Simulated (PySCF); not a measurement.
# CsNa (NaCs): SCS-MP2/def2-TZVPPD (core potential)

Aim: the energy change on altering one bond length of CsNa (NaCs) at SCS-MP2/def2-TZVPPD (core potential), from 2 runs. Input form: a Python script.

The calculation is run with PySCF 2.14.0.

3 further runs of the same task are left out: 3 set aside as unsound or not needed.

### Step 1. The molecule

CsNa has 2 atoms, charge 0, and is taken as a singlet. SMILES: `[Na][Cs]`. Geometry: a GFN2-xTB relaxation, a rough one for these elements and not checked as a minimum.

Bond lengths: Na1–Cs2 3.386 Å.

### Step 2. The energy at SCS-MP2/def2-TZVPPD (core potential)

Input file job.py:

```python
from pyscf import gto, mp

molecule = gto.M(
    atom='''
Na       0.000000       0.000000       0.000000
Cs       0.000000       0.000000       3.386320
''',
    charge=0,
    spin=0,
    ecp={'Cs': 'def2-svp'},
    verbose=3,
    basis='def2-tzvppd',
    max_memory=1860,
)

mf = molecule.RHF()
mf.conv_tol = 1e-10
mf.kernel()
if not mf.converged:
    mf = mf.newton().run(mf.mo_coeff, mf.mo_occ)

pt = mp.MP2(mf, frozen=1).run()
energy = mf.e_tot + 1.2 * pt.e_corr_os + pt.e_corr_ss / 3
print('Final energy', energy)
```

Command:

```
$ OMP_NUM_THREADS=1 python job.py
```

Output:

```text
converged SCF energy = -181.696213750387
E(RMP2) = -182.02355256564  E_corr = -0.327338815253509
E(SCS-RMP2) = -182.013989953358  E_corr = -0.317776202971842
Final energy -182.01398995335842
```

Run time: 1.5 s. Hardware: 1 thread of Arm Neoverse V1, shared host; peak memory 0.15 GiB.

### Step 3. The distorted shape at the same level

Input file input.py:

```python
from pyscf import gto, scf, mp

mol = gto.Mole()
mol.atom = '''
Na     0.000000     0.000000    -3.199646
Cs     0.000000     0.000000     6.399217
'''
mol.unit = 'bohr'
mol.max_memory = 1860
mol.basis = 'def2-tzvppd'
mol.verbose = 3
mol.ecp = {'Cs': 'def2-svp'}
mol.build()

mf = scf.RHF(mol)
mf.conv_tol = 1e-10
mf.kernel()
if not mf.converged:
    mf = mf.newton().run(mf.mo_coeff, mf.mo_occ)

pt = mp.MP2(mf, frozen=1).run()
energy = mf.e_tot + 1.2 * pt.e_corr_os + pt.e_corr_ss / 3
print('E = %.10f Eh' % energy)
```

Command:

```
$ OMP_NUM_THREADS=1 python input.py
```

Output:

```text
converged SCF energy = -181.697739025563
E(RMP2) = -182.016165274193  E_corr = -0.318426248629651
E(SCS-RMP2) = -182.008058948692  E_corr = -0.310319923128335
E = -182.0080589487 Eh
```

Wall time 1.4 s (1 thread of Arm Neoverse V1, shared host); peak memory 0.15 GiB.

### Step 4. Outcome

Level: SCS-MP2/def2-TZVPPD (core potential), 1 core orbital frozen.

| quantity | value |
| --- | --- |
| first shape: total energy | -182.01399 Eh |
| first shape: dipole moment (Hartree–Fock density) | 5.43 D |
| first shape: HOMO energy (Hartree–Fock orbitals) | -3.82 eV |
| first shape: LUMO energy (Hartree–Fock orbitals) | 0.01 eV |
| first shape: HOMO–LUMO gap (Hartree–Fock orbitals) | 3.83 eV |
| first shape: correlation energy (1 core orbital frozen) | -317.8 mEh |
| distorted shape: total energy | -182.00806 Eh |
| distorted shape: dipole moment (Hartree–Fock density) | 7.69 D |
| distorted shape: HOMO energy (Hartree–Fock orbitals) | -3.36 eV |
| distorted shape: LUMO energy (Hartree–Fock orbitals) | -0.29 eV |
| distorted shape: HOMO–LUMO gap (Hartree–Fock orbitals) | 3.07 eV |
| distorted shape: correlation energy (1 core orbital frozen) | -310.3 mEh |
| energy change with the Na1–Cs2 bond stretched from 3.386 to 5.079 Å | 0.161 eV |

**Reading.** With the Na1–Cs2 bond stretched from 3.386 to 5.079 Å the energy rises by 0.16 eV (15.6 kJ/mol). The first shape isn't relaxed at this level, so the change isn't measured from a minimum. A restricted reference can't describe the breaking bond well at this length.
